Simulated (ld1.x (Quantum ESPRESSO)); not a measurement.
# A PAW potential for Ta, from input to tests

Task: generate the file, and judge it by its errors in other configurations, its logarithmic derivatives, its ghosts and its cutoff.

Method: ld1.x (Quantum ESPRESSO) 7.5, PBEsol, scalar-relativistic.

## 1. The atom and the settings

Typed settings, in words:

```json
{"element": "tantalum (Ta, Z = 73)", "type": "PAW", "frozen core": "[Xe] 4f14", "valence charge": "5", "reference configuration": "5d4 6s1 6p0", "partial waves": "6s (bound): rcut 3.00, rcutus 3.35 bohr; 6s channel at 4.05 Ry: rcut 3.00, rcutus 3.35 bohr; 6p (bound, empty): rcut 3.55, rcutus 4.65 bohr; 6p channel at 2.7 Ry: rcut 3.55, rcutus 4.65 bohr; 5d (bound): rcut 2.60, rcutus 3.25 bohr; 5d channel at 4 Ry: rcut 2.60, rcutus 3.25 bohr", "local potential": "all-electron potential smoothed inside 4.60 bohr (lloc = -1)", "core correction": "not asked for", "augmentation charge": "BG, radius 2.30 bohr"}
```

The nodes and maxima of the atom's own shells, from an earlier all-electron run, set the scale for the radii.

All-electron outer shells of the reference configuration (PBEsol, scalar-relativistic, ld1.x):

```tsv
shell	level (eV)	outermost node (bohr)	outermost maximum (bohr)
5p	-37.85	0.58	1.13
4f	-23.03	–	0.44
6s	-4.99	1.33	2.81
5d	-2.66	0.65	1.62
6p	-1.18	1.61	4.04
```

## 2. The generation run

File Ta.in:

```
 &input
   title='Ta', zed=73., rel=1, dft='PBESOL', iswitch=3,
   config='[Xe] 4f14 5d4 6s1 6p0',
   nld=3, rlderiv=5.05, eminld=-2.0, emaxld=5.0, deld=0.02
 /
 &inputp
   pseudotype=3, lpaw=.true., tm=.true., lloc=-1, rcloc=4.60,
   nlcc=.false.,
   which_augfun='BG', rmatch_augfun=2.30,
   file_pseudopw='Ta.UPF', file_wfcaegen='ae.wfc', file_wfcncgen='nc.wfc', file_beta='beta', file_chi='chi', file_wfcusgen='us.wfc'
 /
6
6S  1  0   1.00   0.00  3.00  3.35  0.0
6S  1  0   0.00   4.05  3.00  3.35  0.0
6P  2  1   0.00   0.00  3.55  4.65  0.0
6P  2  1   0.00   2.70  3.55  4.65  0.0
5D  3  2   4.00   0.00  2.60  3.25  0.0
5D  3  2   0.00   4.00  2.60  3.25  0.0
 &test
   configts(1)='5d4 6s1 6p0'
 /
```

The run is started by

```sh
$ ld1.x < Ta.in > Ta.out
```

The output, Ta.out (without the banner and most projector matrices):

```text
     Program LD1 v.7.5
     --------------------------- All-electron run ----------------------------

     Ta
     scalar relativistic calculation

     atomic number is 73.00
     dft =PBESOL   lsd =0 sic =0 latt =0  beta=0.20 tr2=1.0E-14
     Exchange-correlation= PBESOL
                           (   1   4  10   8   0   0   0)
     mesh =1273 r(mesh) = 100.43799 a.u. xmin = -7.00 dx = 0.01250
     1 Ry =  13.60569312 eV, c = 137.03599908

     n l     nl                  e(Ry)          e(Ha)          e(eV)
     1 0     1S 1( 2.00)     -4949.7870     -2474.8935    -67345.2832
     2 0     2S 1( 2.00)      -850.3390      -425.1695    -11569.4520
     2 1     2P 1( 6.00)      -745.2084      -372.6042    -10139.0768
     3 0     3S 1( 2.00)      -194.6861       -97.3431     -2648.8396
     3 1     3P 1( 6.00)      -163.4236       -81.7118     -2223.4914
     4 0     4S 1( 2.00)       -39.5707       -19.7853      -538.3863
     4 1     4P 1( 6.00)       -29.3152       -14.6576      -398.8537
     3 2     3D 1(10.00)      -126.9440       -63.4720     -1727.1611
     5 0     5S 1( 2.00)        -5.2433        -2.6217       -71.3394
     5 1     5P 1( 6.00)        -2.7818        -1.3909       -37.8482
     4 2     4D 1(10.00)       -16.1940        -8.0970      -220.3311
     4 3     4F 1(14.00)        -1.6927        -0.8464       -23.0310
     5 2     5D 1( 4.00)        -0.1958        -0.0979        -2.6646
     6 0     6S 1( 1.00)        -0.3667        -0.1834        -4.9894
     6 1     6P 1( 0.00)        -0.0869        -0.0434        -1.1818

     final scf error:  7.6E-15 reached in  26 iterations

     Etot =  -31199.668077 Ry,  -15599.834039 Ha, -424493.109396 eV

     Ekin =   34282.890689 Ry,   17141.445344 Ha,  466442.490081 eV
     Encl =  -77078.206287 Ry,  -38539.103144 Ha,-1048702.421217 eV
     Eh   =   12216.672303 Ry,    6108.336151 Ha,  166216.294339 eV
     Exc  =    -621.024781 Ry,    -310.512391 Ha,   -8449.472599 eV

     normalization and overlap integrals

     s(1S/1S) =  1.000000  <r> =   0.0187  <r2> =    0.0005  r(max) =   0.0116
     s(2S/2S) =  1.000000  <r> =   0.0790  <r2> =    0.0074  r(max) =   0.0670
     s(2P/2P) =  1.000000  <r> =   0.0706  <r2> =    0.0061  r(max) =   0.0549
     s(3S/3S) =  1.000000  <r> =   0.2049  <r2> =    0.0480  r(max) =   0.1891
     s(3P/3P) =  1.000000  <r> =   0.2049  <r2> =    0.0487  r(max) =   0.1868
     s(4S/4S) =  1.000000  <r> =   0.4588  <r2> =    0.2377  r(max) =   0.4315
     s(4P/4P) =  1.000000  <r> =   0.4878  <r2> =    0.2708  r(max) =   0.4480
     s(3D/3D) =  1.000000  <r> =   0.1857  <r2> =    0.0404  r(max) =   0.1510
     s(5S/5S) =  1.000000  <r> =   1.1016  <r2> =    1.3656  r(max) =   0.9847
     s(5P/5P) =  1.000000  <r> =   1.2996  <r2> =    1.9217  r(max) =   1.1298
     s(4D/4D) =  1.000000  <r> =   0.5232  <r2> =    0.3174  r(max) =   0.4593
     s(4F/4F) =  1.000000  <r> =   0.6402  <r2> =    0.5231  r(max) =   0.4424
     s(5D/5D) =  1.000000  <r> =   2.3947  <r2> =    7.2410  r(max) =   1.6234
     s(6S/6S) =  1.000000  <r> =   3.3807  <r2> =   13.0832  r(max) =   2.8138
     s(6P/6P) =  1.000000  <r> =   5.2007  <r2> =   31.9282  r(max) =   4.0432

     ------------------------ End of All-electron run ------------------------

     --------------------- Generating PAW atomic setup --------------------

      Generating local potential from pseudized AE potential:
      Matching radius rcloc =   4.6000

      Local pseudo, rcloc= 4.639 Estimated cut-off energy=     3.01 Ry

      Computing core charge for PAW:

       r > 1.71 : true rho core
       r < 1.71 : rho core = a sin(br)/r    a=   4.83  b=   1.56

      Integrated core pseudo-charge :   6.93
      Wfc-us  6S rcutus= 3.352  Estimated cut-off energy=     4.19 Ry
      Wfc-us  6S rcutus= 3.352  Estimated cut-off energy=     5.35 Ry
      Wfc-us  6P rcutus= 4.639  Estimated cut-off energy=     3.56 Ry
      Wfc-us  6P rcutus= 4.639  Estimated cut-off energy=     5.24 Ry
      Wfc-us  5D rcutus= 3.269  Estimated cut-off energy=    10.91 Ry
      Wfc-us  5D rcutus= 3.269  Estimated cut-off energy=    15.81 Ry

     Required augmentation: BG   radius:    2.300000
     Message from routine us2paw:
     WARNING: using Bloechl style augmentation functions is not a good idea, as analytical overlap are not implemented in pwscf: use BESSEL or GAUSS instead.
     Message from routine us2paw:
     WARNING: using Bloechl style augmentation functions is not a good idea, as analytical overlap are not implemented in pwscf: use BESSEL or GAUSS instead.
     Message from routine us2paw:
     WARNING: using Bloechl style augmentation functions is not a good idea, as analytical overlap are not implemented in pwscf: use BESSEL or GAUSS instead.
     Message from routine us2paw:
     WARNING: using Bloechl style augmentation functions is not a good idea, as analytical overlap are not implemented in pwscf: use BESSEL or GAUSS instead.
     [... 1 repeated line left out ...]
     WARNING: using Bloechl style augmentation functions is not a good idea, as analytical overlap are not implemented in pwscf: use BESSEL or GAUSS instead.
     [... 1 repeated line left out ...]
     WARNING: using Bloechl style augmentation functions is not a good idea, as analytical overlap are not implemented in pwscf: use BESSEL or GAUSS instead.
     [... 1 repeated line left out ...]
     WARNING: using Bloechl style augmentation functions is not a good idea, as analytical overlap are not implemented in pwscf: use BESSEL or GAUSS instead.
     [... 1 repeated line left out ...]
     WARNING: using Bloechl style augmentation functions is not a good idea, as analytical overlap are not implemented in pwscf: use BESSEL or GAUSS instead.
     [... 1 repeated line left out ...]
     WARNING: using Bloechl style augmentation functions is not a good idea, as analytical overlap are not implemented in pwscf: use BESSEL or GAUSS instead.
     [... 1 repeated line left out ...]
     WARNING: using Bloechl style augmentation functions is not a good idea, as analytical overlap are not implemented in pwscf: use BESSEL or GAUSS instead.
     [... 1 repeated line left out ...]
     WARNING: using Bloechl style augmentation functions is not a good idea, as analytical overlap are not implemented in pwscf: use BESSEL or GAUSS instead.
     [... 1 repeated line left out ...]
     WARNING: using Bloechl style augmentation functions is not a good idea, as analytical overlap are not implemented in pwscf: use BESSEL or GAUSS instead.
     [... 1 repeated line left out ...]
     WARNING: using Bloechl style augmentation functions is not a good idea, as analytical overlap are not implemented in pwscf: use BESSEL or GAUSS instead.
     [... 1 repeated line left out ...]
     WARNING: using Bloechl style augmentation functions is not a good idea, as analytical overlap are not implemented in pwscf: use BESSEL or GAUSS instead.
     [... 1 repeated line left out ...]
     WARNING: using Bloechl style augmentation functions is not a good idea, as analytical overlap are not implemented in pwscf: use BESSEL or GAUSS instead.
     [... 1 repeated line left out ...]
     WARNING: using Bloechl style augmentation functions is not a good idea, as analytical overlap are not implemented in pwscf: use BESSEL or GAUSS instead.
     [... 1 repeated line left out ...]
     WARNING: using Bloechl style augmentation functions is not a good idea, as analytical overlap are not implemented in pwscf: use BESSEL or GAUSS instead.
     [... 1 repeated line left out ...]
     WARNING: using Bloechl style augmentation functions is not a good idea, as analytical overlap are not implemented in pwscf: use BESSEL or GAUSS instead.
     [... 1 repeated line left out ...]
     WARNING: using Bloechl style augmentation functions is not a good idea, as analytical overlap are not implemented in pwscf: use BESSEL or GAUSS instead.
     [... 1 repeated line left out ...]
     WARNING: using Bloechl style augmentation functions is not a good idea, as analytical overlap are not implemented in pwscf: use BESSEL or GAUSS instead.
     [... 1 repeated line left out ...]
     WARNING: using Bloechl style augmentation functions is not a good idea, as analytical overlap are not implemented in pwscf: use BESSEL or GAUSS instead.
     [... 1 repeated line left out ...]
     WARNING: using Bloechl style augmentation functions is not a good idea, as analytical overlap are not implemented in pwscf: use BESSEL or GAUSS instead.
     [... 1 repeated line left out ...]
     WARNING: using Bloechl style augmentation functions is not a good idea, as analytical overlap are not implemented in pwscf: use BESSEL or GAUSS instead.
     [... 1 repeated line left out ...]
     WARNING: using Bloechl style augmentation functions is not a good idea, as analytical overlap are not implemented in pwscf: use BESSEL or GAUSS instead.
     [... 1 repeated line left out ...]
     WARNING: using Bloechl style augmentation functions is not a good idea, as analytical overlap are not implemented in pwscf: use BESSEL or GAUSS instead.
     [... 1 repeated line left out ...]
     WARNING: using Bloechl style augmentation functions is not a good idea, as analytical overlap are not implemented in pwscf: use BESSEL or GAUSS instead.
     Gaussians generated with zeta:     5.849037

     Estimated PAW energy = -625.919764 Ryd

     The PAW screened D coefficients
    -1.08599    -2.39885     0.00000     0.00000     0.00000     0.00000
    -2.39885   -11.48304     0.00000     0.00000     0.00000     0.00000
     0.00000     0.00000    -0.20699    -0.41244     0.00000     0.00000
     0.00000     0.00000    -0.41244    -1.36949     0.00000     0.00000
     0.00000     0.00000     0.00000     0.00000    -1.33282     0.76538
     0.00000     0.00000     0.00000     0.00000     0.76538     0.13295

     The PAW descreened D coefficients (US)
    -0.34354    -0.18032     0.00000     0.00000     0.00000     0.00000
    -0.18032    -3.89005     0.00000     0.00000     0.00000     0.00000
     0.00000     0.00000    -0.04715    -0.09195     0.00000     0.00000
     0.00000     0.00000    -0.09195    -0.56980     0.00000     0.00000
     0.00000     0.00000     0.00000     0.00000    -1.51408     0.57931
     0.00000     0.00000     0.00000     0.00000     0.57931     0.24254

     ------------------- End of pseudopotential generation -------------------

     [... the all-electron block is printed once more ...]


     Computing logarithmic derivative in   5.03196
     Computing logarithmic derivative in   5.03196
     Computing the partial wave expansion
     R is outside the sphere for l=    0 j= 0.00
     R is outside the sphere for l=    0 j= 0.00
     R is outside the sphere for l=    1 j= 0.00
     R is outside the sphere for l=    1 j= 0.00
     R is outside the sphere for l=    2 j= 0.00
     R is outside the sphere for l=    2 j= 0.00

     ---------------------- Testing the pseudopotential ----------------------

     Ta
     scalar relativistic calculation

     atomic number is 73.00   valence charge is  5.00
     dft = SLA  PW   PSX  PSC   lsd =0 sic =0 latt =0  beta=0.20 tr2=1.0E-14
     mesh =1273 r(mesh) = 100.43799 xmin = -7.00 dx = 0.01250

     n l     nl             e AE (Ry)        e PS (Ry)    De AE-PS (Ry)
     3 2     5D   1( 4.00)       -0.19584       -0.19584        0.00000
     1 0     6S   1( 1.00)       -0.36671       -0.36671        0.00000
     2 1     6P   1( 0.00)       -0.08686       -0.08686        0.00000

     eps = 9.7E-15  iter =  5

     Etot =  -31199.668077 Ry,  -15599.834039 Ha, -424493.109396 eV
     Etotps =  -625.919764 Ry,    -312.959882 Ha,   -8516.072230 eV

     Ekin =      31.360069 Ry,      15.680035 Ha,     426.675480 eV
     Encl =     -45.124050 Ry,     -22.562025 Ha,    -613.943975 eV
     Ehrt =       8.868995 Ry,       4.434498 Ha,     120.668826 eV
     Ecxc =    -621.024779 Ry,    -310.512389 Ha,   -8449.472562 eV

     ---------------------- End of pseudopotential test ----------------------
```

Wall time 4 s (1 thread of Intel Xeon Platinum 8259CL at 2.50GHz, shared host). (Generation and the later configuration tests together.)

All-electron and pseudo partial waves u(r) = r·R(r), from the program's wave files:

```
r (bohr)    5d AE   5d PS
   0.233  -0.0485  0.0026
   0.465  -0.2541  0.0194
   0.698   0.0769  0.0607
   0.930   0.3891  0.1288
   1.162   0.5740  0.2185
   1.395   0.6573  0.3183
   1.628   0.6766  0.4122
   1.860   0.6605  0.4858
   2.093   0.6263  0.5299
   2.325   0.5842  0.5419
   2.558   0.5395  0.5265
   2.790   0.4952  0.4932
   3.023   0.4524  0.4524
   3.255   0.4121  0.4121
   3.488   0.3742  0.3742
   3.720   0.3392  0.3392
   3.953   0.3068  0.3068
   4.185   0.2771  0.2771
   4.418   0.2497  0.2497
   4.650   0.2249  0.2249
   4.883   0.2023  0.2023
   5.115   0.1819  0.1819
   5.348   0.1634  0.1634
   5.580   0.1468  0.1468
   5.813   0.1318  0.1318
   6.045   0.1184  0.1184
```

## 3. Configuration tests

File Ta.test.in:

```
 &input
   title='Ta', zed=73., rel=1, dft='PBESOL', iswitch=2,
   config='[Xe] 4f14 5d4 6s1 6p0'
 /
 &test
   file_pseudo='Ta.UPF', nconf=8,
   configts(1)='5d4 6s1 6p0',
   configts(2)='5d3 6s2 6p0',
   configts(3)='5d3 6s1 6p0',
   configts(4)='5d3 6s0 6p0',
   configts(5)='5d1 6s0 6p0',
   configts(6)='5d2 6s0 6p0',
   configts(7)='5d3 6s0 6p2',
   configts(8)='5d3 6s1.5 6p0'
 /
```

The run is started by

```sh
$ ld1.x < Ta.test.in > Ta.test.out
```

Ta.test.out, the pseudopotential blocks:

```text
     ---------------------- Testing the pseudopotential ----------------------

     Ta
     scalar relativistic calculation

     atomic number is 73.00   valence charge is  5.00
     dft =SLA  PW   PSX  PSC   lsd =0 sic =0 latt =0  beta=0.20 tr2=1.0E-14
     mesh =1273 r(mesh) = 100.43799 xmin = -7.00 dx = 0.01250

     n l     nl             e AE (Ry)        e PS (Ry)    De AE-PS (Ry)
     3 2     5D   1( 4.00)       -0.19584       -0.19584        0.00000
     1 0     6S   1( 1.00)       -0.36671       -0.36671        0.00000
     2 1     6P   1( 0.00)       -0.08686       -0.08686        0.00000

     eps = 9.5E-15  iter =  5

     Etot =  -31199.668077 Ry,  -15599.834039 Ha, -424493.109396 eV
     Etotps =  -625.919764 Ry,    -312.959882 Ha,   -8516.072230 eV

     Ekin =      31.360069 Ry,      15.680035 Ha,     426.675480 eV
     Encl =     -45.124050 Ry,     -22.562025 Ha,    -613.943975 eV
     Ehrt =       8.868995 Ry,       4.434498 Ha,     120.668826 eV
     Ecxc =    -621.024779 Ry,    -310.512389 Ha,   -8449.472562 eV

     ---------------------- End of pseudopotential test ----------------------
```

7 tests gave no usable energy difference (5d3 6s2 6p0; 5d3 6s1 6p0; 5d3 6s0 6p0; 5d1 6s0 6p0; others); the test run stopped with "negative rho".

## 4. Does it scatter like the atom?

Taken from the files of the generation run. The phase is arctan(r·u′/u) with u = r·R, unwrapped, with energies in Ry. A pole is an energy at which the radial function vanishes at the test radius. The pseudo phase is shifted by a multiple of π to meet the all-electron one at the reference energy. Levels narrower than the energy grid can be missing from the poles. Left out: s, where the overlap operator is not positive , so their phases aren't trusted. The last column is the largest difference on the grid between −1 and +1 Ry.

| channel | radius (bohr) | reference (Ry) | poles AE | poles PS | window around the reference with phases within 0.05 rad (Ry) | largest difference near zero (rad) |
| --- | --- | --- | --- | --- | --- | --- |
| p | 5.03 | -0.09 | 0.28, 2.36 | 0.29, 2.36 | below 1.1 | 0.008 |
| d | 5.03 | -0.20 | -0.15, 1.24, 3.62 | -0.15, 1.41, 3.63 | below 0.2 | 0.277 |

Phases (rad) along the scan:

```csv
E (Ry),d AE,d PS,p AE,p PS
-2.00,1.431,1.431,1.424,1.424
-1.52,1.410,1.411,1.399,1.399
-1.04,1.376,1.377,1.355,1.355
-0.56,1.298,1.300,1.235,1.236
-0.08,-1.754,-1.746,-0.642,-0.642
0.40,-2.750,-2.472,-1.635,-1.634
0.88,-4.556,-4.470,-1.929,-1.922
1.36,-4.748,-4.700,-4.168,-4.144
1.84,-4.909,-4.826,-4.606,-4.604
2.32,-6.463,-5.300,-4.706,-4.706
2.80,-7.692,-7.641,-4.775,-4.775
3.28,-7.811,-7.804,-4.883,-4.879
3.76,-7.870,-7.869,-5.670,-5.475
4.24,-7.927,-7.927,-7.630,-7.574
4.72,-8.044,-8.027,-7.773,-7.749
```

## 5. Plane-wave convergence, by spherical Bessel functions

This step uses the generator's waves and projectors in a separate script. Basis: spherical Bessel functions vanishing at 20 bohr, q² up to the cutoff; potential fixed at the reference.

No cutoffs are read. The overlap operator is not positive in s (lowest eigenvalue -0.038), so the test is not defined there. The ghost test is not conclusive.

## 6. Summary of results

| quantity | value |
| --- | --- |
| cutoffs | not determined |
| bound ghosts | not determined |
| configuration tests | no usable energy difference |
| largest phase difference near zero energy, channels read | 0.277 rad |
| lowest eigenvalue of the overlap (Bessel basis) | -0.038 (s) |

What this shows: The overlap operator is not positive definite in s, so a plane-wave run would break down once the basis is large enough. The test run broke off, so later configurations gave nothing; no test gave an energy difference. No cutoffs are read. Ghosts could not be judged. All of this concerns the isolated atom, not yet a solid.
